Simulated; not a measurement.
# ClGaH2O2: molecular dynamics, part 2 of 2

The plan is to follow the molecule's vibrations and see whether its bonds hold. The start is relaxed first. Runs: 150 steps of 0.5 fs under a Langevin thermostat at 3000 K; 150 steps of 0.5 fs under a Nosé-Hoover thermostat at 300 K.

RKS PBE/def2-SVP. Earlier steps stand in the parts before.

**7. Run 2**

150 steps of 0.5 fs under a Nosé-Hoover thermostat at 300 K, from the relaxed start.

File input.yaml:

```yaml
crystal:
  periodic: [false, false, false]
  atoms:
    - { symbol: Ga, position_ang: [0.065707, -0.234712, 0.096721] }
    - { symbol: Cl, position_ang: [-0.20124, 0.162827, 2.192456] }
    - { symbol: O, position_ang: [1.728786, -0.296963, -0.556614] }
    - { symbol: H, position_ang: [1.7063, -0.486106, -1.514301] }
    - { symbol: O, position_ang: [-1.332853, -0.502244, -0.995722] }
    - { symbol: H, position_ang: [-2.1765, -0.441402, -0.508939] }
basis:
  gaussian: { orbitals: def2-SVP }
hamiltonian:
  xc: pbe
md:
  timestep: 0.5
  n_steps: 150
  ensemble: nvt_nose_hoover
  temperature: 300.0
  initial_velocities: maxwell_boltzmann
  seed: 499847
  nose_hoover: { tau: 3.0, chain_length: 1 }
```

Run with:

```sh
$ dft run input.yaml --threads 1 --pin off --max-ram 2048MiB --backend cpu --events-out ev --progress --plain --runs-dir out
```

Output, cut to the lines that bear on the results:

```text
Warning: RAYON_NUM_THREADS=1 ignored (pool sized by the plan → 1); use --threads N
[...]
Functional definition: PBE
[...]
952 factors; their error is unknown
[...]
mean field -68999.09530049 eV, -2535.6699830263 hartree, gradient 7.4e-5 eV, S^2 0.000000; 0 other end points of the search recorded, 0 dependent functions left out
[...]
reference -68999.09533500 eV, -2535.6699842947 hartree; 33, 33 occupied and 55, 55 virtual orbitals, 952 factors
md step     0: t =     0.00 fs  T =   300.0 K  F+E_penalty+E_count = -68999.09530049 eV  E_kin = 0.155112 eV  conserved = -68998.94018849 eV  (26 SCF iters)
[...]
md step    19: t =     9.50 fs  T =   310.5 K  F+E_penalty+E_count = -68998.99468670 eV  E_kin = 0.160557 eV  conserved = -68998.94006832 eV  (26 SCF iters)
[...]
md step    38: t =    19.00 fs  T =   237.9 K  F+E_penalty+E_count = -68998.97949634 eV  E_kin = 0.122999 eV  conserved = -68998.94011735 eV  (27 SCF iters)
[...]
md step    57: t =    28.50 fs  T =   324.0 K  F+E_penalty+E_count = -68998.93474204 eV  E_kin = 0.167521 eV  conserved = -68998.94005001 eV  (27 SCF iters)
[...]
md step    74: t =    37.00 fs  T =   344.0 K  F+E_penalty+E_count = -68998.84296470 eV  E_kin = 0.177864 eV  conserved = -68998.94001881 eV  (27 SCF iters)
md step    75: t =    37.50 fs  T =   353.6 K  F+E_penalty+E_count = -68998.83880796 eV  E_kin = 0.182843 eV  conserved = -68998.93998523 eV  (27 SCF iters)
```

**8. More of the same log: dynamics from the start**

Output, continued, cut to the lines that bear on the results:

```text
md step    76: t =    38.00 fs  T =   361.1 K  F+E_penalty+E_count = -68998.83515737 eV  E_kin = 0.186709 eV  conserved = -68998.93996213 eV  (27 SCF iters)
[...]
md step    94: t =    47.00 fs  T =   262.5 K  F+E_penalty+E_count = -68998.80591035 eV  E_kin = 0.135746 eV  conserved = -68998.93994575 eV  (27 SCF iters)
[...]
md step   112: t =    56.00 fs  T =   215.5 K  F+E_penalty+E_count = -68998.87348636 eV  E_kin = 0.111404 eV  conserved = -68998.94008825 eV  (27 SCF iters)
[...]
md step   130: t =    65.00 fs  T =   388.2 K  F+E_penalty+E_count = -68998.75689835 eV  E_kin = 0.200727 eV  conserved = -68998.93985863 eV  (26 SCF iters)
[...]
md step   148: t =    74.00 fs  T =   363.6 K  F+E_penalty+E_count = -68998.68437604 eV  E_kin = 0.188014 eV  conserved = -68998.93972400 eV  (28 SCF iters)
[...]
md step   149: t =    74.50 fs  T =   380.6 K  F+E_penalty+E_count = -68998.69827093 eV  E_kin = 0.196767 eV  conserved = -68998.93974465 eV  (28 SCF iters)
[...]
md step   150: t =    75.00 fs  T =   394.8 K  F+E_penalty+E_count = -68998.71400011 eV  E_kin = 0.204111 eV  conserved = -68998.93979619 eV  (27 SCF iters)
Total energy: -68998.71403596 eV, -2535.6559718133 hartree
Atom 0 at     0.070266    -0.138687     0.045009 Å, force    -0.325292     0.288694     2.138241 eV/Å
Atom 1 at    -0.205222     0.085126     2.186587 Å, force     0.056745     0.273754    -0.076844 eV/Å
Atom 2 at     1.719730    -0.391373    -0.475288 Å, force     0.729590    -0.421644    -0.874917 eV/Å
Atom 3 at     1.623423    -0.986861    -1.253267 Å, force     0.410522     0.241318     0.044442 eV/Å
Atom 4 at    -1.323200    -0.623473    -0.837562 Å, force    -1.411757    -0.515892    -1.604916 eV/Å
Atom 5 at    -2.278388    -0.427383    -0.787778 Å, force     0.540191     0.133771     0.373994 eV/Å
Dipole moment:    -0.317440    -0.000006    -0.495167 e Å
```

Run time: 2.6 min. Hardware: 1 thread of Intel Xeon 6975P-C (Granite Rapids), shared host; peak memory 0.15 GiB.

**9. The trajectory**

One step in 11; energies are changes from step 0:

| time (fs) | T (K) | potential energy change (meV/atom) | conserved energy change (meV/atom) |
| --- | --- | --- | --- |
| 0.0 | 300 | 0.0 | 0.00 |
| 5.5 | 255 | 7.4 | 0.01 |
| 11.0 | 358 | 19.9 | 0.03 |
| 16.5 | 301 | 21.1 | 0.02 |
| 22.0 | 245 | 18.2 | 0.01 |
| 27.5 | 339 | 24.2 | 0.01 |
| 33.0 | 258 | 37.0 | 0.03 |
| 38.5 | 366 | 43.8 | 0.04 |
| 44.0 | 247 | 47.8 | 0.03 |
| 49.5 | 375 | 44.6 | 0.03 |
| 55.0 | 254 | 37.0 | 0.01 |
| 60.5 | 209 | 40.3 | 0.02 |
| 66.0 | 401 | 61.5 | 0.06 |
| 71.5 | 290 | 75.4 | 0.07 |
| 75.0 | 395 | 63.5 | 0.07 |

time (fs), T (K) and a bar:
```
      0.0        300 ################
      3.5        269 ############
      6.5        254 #########
     10.0        326 ###################
     13.0        402 ##############################
     16.5        301 ################
     19.5        232 ######
     23.0        266 ###########
     26.0        331 ####################
     29.5        303 ################
     32.5        260 ##########
     36.0        318 ##################
     39.0        369 #########################
     42.5        283 #############
     45.5        240 #######
     49.0        351 #######################
     52.0        393 #############################
     55.5        233 #######
     58.5        186 
     62.0        263 ###########
     65.0        388 ############################
     68.5        339 #####################
     71.5        290 ##############
     75.0        395 #############################
```

**10. Snapshots as a file**

Positions (Å) and forces (eV/Å):

```xyz
6
time_fs=9.5 T=311 dE=0.1006
Ga    0.066   -0.210    0.088   -0.053    0.041    0.540
Cl   -0.200    0.147    2.180   -0.031    0.056    0.178
O     1.686   -0.342   -0.530    1.392    0.065   -0.234
H     1.811   -0.409   -1.492   -0.206   -0.036   -0.021
O    -1.308   -0.525   -0.968   -0.921   -0.123   -0.094
H    -2.069   -0.579   -0.351   -0.181   -0.003   -0.368
6
time_fs=19.0 T=238 dE=0.1158
Ga    0.066   -0.174    0.082   -0.206   -0.208    0.429
Cl   -0.199    0.125    2.166   -0.056    0.159    0.504
O     1.696   -0.404   -0.505    1.100    0.181   -0.423
H     1.796   -0.329   -1.472   -0.074   -0.094    0.049
O    -1.319   -0.566   -0.936   -0.843   -0.193   -0.378
H    -2.096   -0.776   -0.377    0.079    0.154   -0.180
6
time_fs=28.0 T=333 dE=0.1526
Ga    0.064   -0.146    0.081   -0.005   -0.905   -0.382
Cl   -0.200    0.110    2.167   -0.058    0.229    0.598
O     1.755   -0.446   -0.500   -0.577    0.499   -0.234
H     1.738   -0.337   -1.475    0.171   -0.159    0.094
O    -1.359   -0.606   -0.931    0.138    0.080   -0.174
H    -2.179   -0.852   -0.456    0.331    0.256    0.099
6
time_fs=37.5 T=354 dE=0.2565
Ga    0.061   -0.119    0.074    0.391   -1.413   -0.988
Cl   -0.202    0.095    2.183   -0.023    0.235    0.273
O     1.810   -0.478   -0.501   -1.545    0.639    0.013
H     1.792   -0.484   -1.486    0.054   -0.073    0.269
O    -1.398   -0.655   -0.942    0.551    0.387    0.618
H    -2.206   -0.779   -0.385    0.573    0.224   -0.185
6
time_fs=47.0 T=263 dE=0.2894
Ga    0.063   -0.102    0.055    0.704   -1.472   -0.657
Cl   -0.205    0.083    2.209    0.034    0.227   -0.395
O     1.799   -0.482   -0.492   -1.052    0.484    0.247
H     1.894   -0.727   -1.439   -0.300    0.135    0.239
O    -1.398   -0.692   -0.935    0.520    0.806    1.137
H    -2.110   -0.570   -0.256    0.093   -0.181   -0.571
6
time_fs=56.0 T=215 dE=0.2218
Ga    0.071   -0.103    0.030   -0.169   -0.857    1.083
Cl   -0.208    0.076    2.225    0.085    0.256   -0.816
O     1.739   -0.462   -0.467    0.366    0.106   -0.253
H     1.807   -0.895   -1.342   -0.127    0.171    0.098
O    -1.360   -0.691   -0.892   -0.350    0.559    0.268
H    -2.136   -0.452   -0.330    0.195   -0.235   -0.380
6
time_fs=65.5 T=397 dE=0.3543
Ga    0.076   -0.116    0.023   -1.147    0.135    2.694
Cl   -0.208    0.076    2.219    0.101    0.267   -0.716
O     1.704   -0.431   -0.452    1.454   -0.443   -1.113
H     1.637   -0.960   -1.280    0.355    0.221    0.133
O    -1.327   -0.663   -0.849   -1.602   -0.132   -1.010
H    -2.247   -0.462   -0.548    0.839   -0.049    0.012
6
time_fs=75.0 T=395 dE=0.3813
Ga    0.070   -0.139    0.045   -0.325    0.289    2.138
Cl   -0.205    0.085    2.187    0.057    0.274   -0.077
O     1.720   -0.391   -0.475    0.730   -0.422   -0.875
H     1.623   -0.987   -1.253    0.410    0.241    0.044
O    -1.323   -0.624   -0.838   -1.412   -0.516   -1.605
H    -2.278   -0.427   -0.788    0.540    0.134    0.374
```

Reading of run 2. Against a set 300 K the second half averages 308 K with a spread of 67 K. A thermostat time of 3 fs is as short as the fastest vibrations or shorter, so the thermostat can drive swings of its own. The conserved energy strays from its start by at most 0.09 meV/atom, 0.4 % of the mean kinetic energy, which is good for a step of 0.5 fs. The bonding pattern survives the run.

**11. Results**

This closing draws on all 2 parts.

| quantity | value |
| --- | --- |
| relaxation of the start | 8 moves, 0.427 eV lower |
| run 1: length | 150 steps of 0.5 fs |
| run 1: temperature, first and last step | 2500 and 2162 K |
| run 1: temperature, second half | mean 3090 K, from 1212 to 5656 K |
| run 1: potential energy, second half | +161 meV/atom from this run's first step |
| run 1: bonds formed or broken | 0 |
| run 2: length | 150 steps of 0.5 fs |
| run 2: temperature, first and last step | 300 and 395 K |
| run 2: temperature, second half | mean 308 K, from 186 to 409 K |
| run 2: potential energy, second half | +51 meV/atom from this run's first step |
| run 2: largest change of the conserved energy | 0.09 meV/atom |
| run 2: bonds formed or broken | 0 |

In words: Mean temperatures of the second halves: 3090 K, 308 K. No bond formed or broke in any run. A run of 75 fs with 6 atoms shows the motion but fixes no equilibrium value. The nuclei move classically, without zero-point motion, which matters most for hydrogen.
